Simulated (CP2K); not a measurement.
# GFN1-xTB run of InCl3 (SMILES [Cl][In]([Cl])[Cl])

What is the vertical singlet–triplet gap of InCl3 at GFN1-xTB? 

The calculation is run with CP2K 2026.2.

21 further runs of the same task are left out: 14 that didn't finish, 7 set aside as unsound or not needed.

### Step 1. Starting point

The species is InCl3 (4 atoms), meant as a singlet with charge 0. SMILES: `[Cl][In]([Cl])[Cl]`. Geometry: relaxed at PBE0-D4/def2-TZVP.

Bond lengths: Cl1–In2 2.293 Å, In2–Cl3 2.293 Å, In2–Cl4 2.293 Å. Angles: Cl1–In2–Cl3 120.0°, Cl1–In2–Cl4 120.0°, Cl3–In2–Cl4 120.0°.

### Step 2. A single-point energy at GFN1-xTB

Input file molecule.pdb:

```
HETATM    1 Cl   MOL A   1      -0.203   0.522   2.214  1.00  0.00          CL
HETATM    2 In   MOL A   1       0.014  -0.015  -0.005  1.00  0.00          IN
HETATM    3 Cl   MOL A   1       1.016  -1.985  -0.615  1.00  0.00          CL
HETATM    4 Cl   MOL A   1      -0.772   1.418  -1.613  1.00  0.00          CL
END
```

Input file calc.inp:

```
&GLOBAL
    PROJECT_NAME calc
    RUN_TYPE ENERGY
    PRINT_LEVEL MEDIUM
&END GLOBAL

&FORCE_EVAL
    METHOD Quickstep
    &DFT
        &QS
            METHOD XTB
            EPS_DEFAULT 1.0E-10
            &XTB
                GFN_TYPE 1
                CHECK_ATOMIC_CHARGES F
            &END XTB
        &END QS
        &POISSON
            PERIODIC NONE
            POISSON_SOLVER ANALYTIC
        &END POISSON
        &SCF
            SCF_GUESS ATOMIC
            EPS_SCF 1.0E-07
            MAX_SCF 100
            ADDED_MOS 2
            &DIAGONALIZATION
                ALGORITHM STANDARD
            &END DIAGONALIZATION
            &MIXING
                METHOD BROYDEN_MIXING
                ALPHA 0.4
                NBUFFER 8
            &END MIXING
        &END SCF
        &PRINT
            &MOMENTS
                PERIODIC F
                REFERENCE COM
                MAX_MOMENT 1
            &END MOMENTS
            &MO ON
                ENERGIES T
                OCCUPATION_NUMBERS T
                NDIGITS 6
                &EACH
                    QS_SCF 0
                &END EACH
                ADD_LAST NUMERIC
            &END MO
            &HIRSHFELD OFF
            &END HIRSHFELD
        &END PRINT
    &END DFT
    &SUBSYS
        &CELL
            ABC 17.8 19.4 19.8
            PERIODIC NONE
        &END CELL
        &TOPOLOGY
            COORD_FILE_NAME molecule.pdb
            COORD_FILE_FORMAT PDB
            CONN_FILE_FORMAT OFF
            &CENTER_COORDINATES
            &END CENTER_COORDINATES
        &END TOPOLOGY
    &END SUBSYS
&END FORCE_EVAL
```

Run with:

```
$ OMP_NUM_THREADS=1 cp2k.psmp -i calc.inp > calc.out 2>&1
```

The program printed:

```text
CP2K| version string:                                       CP2K version 2026.2
[...]
 GLOBAL| Method name                                                        CP2K
[...]
 GLOBAL| Run type                                                         ENERGY
[...]
                             - Atoms:                                          4
[...]
                             - Spherical basis functions:                     36
[...]
 Number of electrons:                                                         24
[...]
     1 NoMix/Diag. 0.40E+00    0.0     0.20442838       -14.3951707963 -1.44E+01
[...]
    14 Broy./Diag. 0.40E+00    0.0     0.00000006       -14.4027368254  9.95E-07
  *** SCF run converged in    14 steps ***
[...]
 TB_DIPOLE| Moment [Debye]          0.00113698      -0.00077822      -0.00380953
 TB_DIPOLE| Derivative [a.u.]       0.00000000       0.00000000       0.00000000
[...]
 ENERGY| Total FORCE_EVAL ( QS ) energy [hartree]            -14.402736825392440
[...]
```

Wall time 0.26 s (1 thread of Arm Neoverse V2, shared host).

### Step 3. The triplet, same level

molecule.pdb is that of step 2.

Input file gas.inp:

```
&GLOBAL
   PROJECT gas
   RUN_TYPE ENERGY
   PRINT_LEVEL MEDIUM
&END

&FORCE_EVAL
   METHOD QS
   &DFT
      CHARGE 0
      MULTIPLICITY 3
      SPIN_POLARIZED T
      ! Quickstep
      &QS
         METHOD XTB
         EPS_DEFAULT 1.0E-10
         &XTB
            GFN_TYPE 1
            CHECK_ATOMIC_CHARGES F
         &END
      &END
      &POISSON
         PERIODIC NONE
         POISSON_SOLVER ANALYTIC
      &END
      ! self-consistent field
      &SCF
         SCF_GUESS ATOMIC
         EPS_SCF 1.0E-07
         MAX_SCF 40
         &OT ON
            MINIMIZER CG
            PRECONDITIONER FULL_SINGLE_INVERSE
         &END
         &OUTER_SCF
            EPS_SCF 1.0E-07
            MAX_SCF 10
         &END
      &END
      ! extra output
      &PRINT
         &MOMENTS
            PERIODIC F
            REFERENCE COM
            MAX_MOMENT 1
         &END
         &MO_CUBES
            NLUMO 3
            NHOMO -1
            WRITE_CUBE F
         &END
         &HIRSHFELD OFF
         &END
      &END
   &END
   ! atoms, cell and kinds
   &SUBSYS
      &CELL
         ABC [angstrom] 17.8 19.4 19.8
         PERIODIC NONE
      &END
      &TOPOLOGY
         COORD_FILE_NAME molecule.pdb
         COORD_FILE_FORMAT PDB
         CONN_FILE_FORMAT OFF
         &CENTER_COORDINATES
         &END
      &END
   &END
&END
```

Run with:

```
$ OMP_NUM_THREADS=1 cp2k.psmp -i gas.inp > gas.out 2>&1
```

The program printed:

```text
CP2K| version string:                                       CP2K version 2026.2
[...]
 GLOBAL| Method name                                                        CP2K
[...]
 GLOBAL| Run type                                                         ENERGY
[...]
                             - Atoms:                                          4
[...]
                             - Spherical basis functions:                     36
[...]
 Number of electrons:                                                         13
[...]
     1 OT CG       0.80E-01    0.0     0.00426517       -14.2234773031 -1.42E+01
[...]
    16 OT CG       0.15E+00    0.0     0.00000005       -14.2252333731 -6.75E-13
  *** SCF run converged in    16 steps ***
[...]
 TB_DIPOLE| Moment [Debye]          0.00044628       0.00027215       0.00008104
 TB_DIPOLE| Derivative [a.u.]       0.00000000       0.00000000       0.00000000
[...]
 ENERGY| Total FORCE_EVAL ( QS ) energy [hartree]            -14.225233373123901
[...]
```

Run time: 0.48 s. Hardware: 1 thread of Arm Neoverse V2, shared host.

### Step 4. Summary of results

At GFN1-xTB:

| quantity | value |
| --- | --- |
| singlet: total energy | -14.40274 Eh |
| singlet: dipole moment (from atomic charges alone) | 0.00 D |
| singlet: HOMO energy | -12.68 eV |
| singlet: LUMO energy | -7.90 eV |
| singlet: HOMO–LUMO gap | 4.78 eV |
| singlet: dispersion energy | -4.73 kJ/mol |
| triplet: total energy | -14.22523 Eh |
| triplet: dipole moment (from atomic charges alone) | 0.00 D |
| triplet: HOMO energy (highest over α and β) | -7.79 eV |
| triplet: dispersion energy | -4.73 kJ/mol |
| vertical energy of the triplet above the singlet | 4.830 eV |

The method runs without spin polarisation, so open shells lack the exchange term that lowers high spin: such gaps come out too high and can have the wrong sign. At this shape the triplet lies 4.83 eV (111 kcal/mol) above the singlet.
